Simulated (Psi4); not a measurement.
# One shape, several levels: singlet C2H2Br+

Wanted: a comparison of 3 runs (TPSSh/def2-SVPD, wB97X-V/def2-SVPD, MP3/def2-SVPD) of singlet C2H2Br+. 

The calculation is run with Psi4 1.11.

2 further runs of the same task are left out: 2 set aside as unsound or not needed.

### Step 1. Starting point

C2H2Br+ has 5 atoms, charge +1, and is taken as a singlet. As SMILES of the parent species, `C=[C]Br`. Geometry: relaxed at GFN2-xTB. That shape belongs to the parent species and isn't relaxed for this state.

Bond lengths: C1–C2 1.297 Å, C2–Br3 1.827 Å, C1–H4 1.088 Å, C1–H5 1.079 Å. Angles: C1–C2–Br3 136.8°, C2–C1–H4 124.6°, C2–C1–H5 120.2°, H4–C1–H5 115.1°.

### Step 2. Energy and forces at TPSSh/def2-SVPD (run 1)

input.dat

```
memory 1.6 GB

molecule geom {
  1 1
  C      0.563690    -0.150230    -0.155940
  C     -0.681150    -0.358630     0.144500
  Br    -2.129390     0.658960     0.596080
  H      1.034560     0.829790    -0.195840
  H      1.212290    -0.979900    -0.388790
  units angstrom
  symmetry c1
}

set puream true
set e_convergence 1e-09
set d_convergence 1e-08
set scf_type pk
set dft_radial_points 99
set dft_spherical_points 590

gradient('tpssh/def2-SVPD')
```

Launch:

```console
psi4 input.dat output.dat -n 1
```

output.dat:

```text
[...]
  Running in c1 symmetry.
[...]
  Nuclear repulsion =  133.368933938146881
[...]
  Multiplicity = 1
[...]
  Nalpha       = 24
  Nbeta        = 24
[...]
    Number of basis functions: 97
[...]
   @RKS iter   1: -2650.31823896152628   -9.75440e-01   1.42614e-02 ADIIS/DIIS
[...]
   @RKS iter  12: -2650.68995766906437    2.27374e-12   4.39642e-09 DIIS
[...]
  @RKS Final Energy: -2650.68995766906437
   => Energetics <=
    Nuclear Repulsion Energy =            133.3689339381468812
    One-Electron Energy =               -3935.8575105419695319
    Two-Electron Energy =                1244.1744322155379905
    DFT Exchange-Correlation Energy =     -92.3758132807797097
    Empirical Dispersion Energy =           0.0000000000000000
    VV10 Nonlocal Energy =                  0.0000000000000000
    Total Energy =                      -2650.6899576690648246
[...]
  -Total Gradient:
     Atom            X                  Y                   Z
    ------   -----------------  -----------------  -----------------
       1        0.008393630347     0.046956293927     0.001670094813
       2        0.018675580772    -0.089831618047    -0.012058807892
       3       -0.017581298433     0.043814248456     0.008040414711
       4        0.003102395302    -0.012204649324    -0.001790991506
       5       -0.012587817546     0.011257432706     0.004137956730
[...]
```

Wall time 29 s (1 thread of Intel Xeon 6975P-C (Granite Rapids), shared host); peak memory 0.82 GiB.

### Step 3. The energy at wB97X-V/def2-SVPD (run 2)

c2h2br.in

```
memory 1.6 GB

molecule geom {
  1 1
  C      0.563690    -0.150230    -0.155940
  C     -0.681150    -0.358630     0.144500
  Br    -2.129390     0.658960     0.596080
  H      1.034560     0.829790    -0.195840
  H      1.212290    -0.979900    -0.388790
  units angstrom
  symmetry c1
  no_reorient
  no_com
}

set basis def2-SVPD
set reference rks
set puream true
set e_convergence 1e-09
set d_convergence 1e-08
set scf_type pk
set dft_radial_points 99
set dft_spherical_points 590

e, wfn = energy("wb97x-v", return_wfn=True)
```

Launch:

```console
psi4 -i c2h2br.in -o c2h2br.out -n 1
```

c2h2br.out:

```text
[...]
  Running in c1 symmetry.
[...]
  Nuclear repulsion =  133.368933938146881
[...]
  Multiplicity = 1
[...]
  Nalpha       = 24
  Nbeta        = 24
[...]
    Number of basis functions: 97
[...]
   @RKS iter   1: -2650.18610308300549   -1.25010e+00   1.33562e-02 DIIS/ADIIS
[...]
   @RKS iter  14: -2650.49481741002501   -9.09495e-13   4.37945e-09 DIIS
[...]
  @RKS Final Energy: -2650.49481741002501
   => Energetics <=
    Nuclear Repulsion Energy =            133.3689339381468812
    One-Electron Energy =               -3936.0695546186625506
    Two-Electron Energy =                1231.2181420064475788
    DFT Exchange-Correlation Energy =     -79.2120081726559846
    Empirical Dispersion Energy =           0.0000000000000000
    VV10 Nonlocal Energy =                  0.1996694366993721
    Total Energy =                      -2650.4948174100250071
[...]
 Multipole Moments:
 ------------------------------------------------------------------------------------
     Multipole            Electronic (a.u.)      Nuclear  (a.u.)        Total (a.u.)
 ------------------------------------------------------------------------------------
 L = 1.  Multiply by 2.5417464519 to convert [e a0] to [Debye]
 Dipole X            :        136.6125344         -137.9246092           -1.3120748
 Dipole Y            :        -37.1881755           37.5305845            0.3424090
 Dipole Z            :        -37.8284344           38.1904768            0.3620424
 Magnitude           :                                                    1.4035167
[...]
```

Run time: 50 s. Hardware: 1 thread of Intel Xeon 6975P-C (Granite Rapids), shared host; peak memory 0.82 GiB.

### Step 4. The energy at MP3/def2-SVPD (run 3)

job.dat

```
memory 1600 mb

molecule geom {
  1 1
  C      0.563690    -0.150230    -0.155940
  C     -0.681150    -0.358630     0.144500
  Br    -2.129390     0.658960     0.596080
  H      1.034560     0.829790    -0.195840
  H      1.212290    -0.979900    -0.388790
  units angstrom
  symmetry c1
}

set basis def2-SVPD
set puream true
set e_convergence 1e-09
set d_convergence 1e-08
set scf_type pk
set num_frozen_docc 11
set mp_type conv

energy('mp3')
```

Launch:

```console
psi4 -i job.dat -o job.out -n 1
```

job.out:

```text
[...]
  Running in c1 symmetry.
[...]
  Nuclear repulsion =  133.368933938146881
[...]
  Multiplicity = 1
[...]
  Nalpha       = 24
  Nbeta        = 24
[...]
    Number of basis functions: 97
[...]
   @RHF iter   1: -2648.24541976846876   -1.59081e+00   1.12693e-02 ADIIS/DIIS
[...]
   @RHF iter  15: -2648.51542295909076   -9.54969e-12   7.29222e-09 DIIS
[...]
  @RHF Final Energy: -2648.51542295909076
   => Energetics <=
    Nuclear Repulsion Energy =            133.3689339381468812
    One-Electron Energy =               -3936.5536365709190250
    Two-Electron Energy =                1154.6692796736815581
    Total Energy =                      -2648.5154229590907562
[...]
 Multipole Moments:
 ------------------------------------------------------------------------------------
     Multipole            Electronic (a.u.)      Nuclear  (a.u.)        Total (a.u.)
 ------------------------------------------------------------------------------------
 L = 1.  Multiply by 2.5417464519 to convert [e a0] to [Debye]
 Dipole X            :         -7.7143364            9.6110085            1.8966721
 Dipole Y            :          2.2128946           -2.8372928           -0.6243982
 Dipole Z            :          2.1451509           -2.6792674           -0.5341165
 Magnitude           :                                                    2.0670072
[...]
	SCS-MP2 Total Energy (a.u.)        : -2648.98262219390381
	SOS-MP2 Total Energy (a.u.)        : -2648.97294654906409
[...]
	SOS-PI-MP2 Total Energy (a.u.)     : -2649.00814067136980
[...]
	MP2 Total Energy (a.u.)            : -2649.00197348358279
[...]
	SCS-MP3 Total Energy (a.u.)        : -2648.98605591381420
[...]
	MP3 Total Energy (a.u.)            : -2649.01570836322389
[...]
```

It took 8.7 s on 1 thread of Intel Xeon 6975P-C (Granite Rapids), shared host; peak memory 0.72 GiB.

### Step 5. Overview of the runs

```csv
run,level,task,frozen core orbitals,energy (Eh),HOMO energy (eV),LUMO energy (eV),HOMO–LUMO gap (eV),wall time
1,TPSSh/def2-SVPD,gradient,0,-2650.689958,-13.92,-11.89,2.03,29 s
2,wB97X-V/def2-SVPD,energy,0,-2650.494817,-16.90,-9.14,7.75,50 s
3,MP3/def2-SVPD,energy,11,-2649.015708,-17.23,-7.39,9.85,8.7 s
```

### Step 6. Outcome

```
                                           quantity           value
                                run 3: total energy  -2649.01571 Eh
         run 3: HOMO energy (Hartree–Fock orbitals)       -17.23 eV
         run 3: LUMO energy (Hartree–Fock orbitals)        -7.39 eV
       run 3: HOMO–LUMO gap (Hartree–Fock orbitals)         9.85 eV
run 3: correlation energy (11 core orbitals frozen)      -500.3 mEh
```

What this shows: Totals of different functionals can't be ranked against each other. All runs together took 88 s, the longest 50 s.
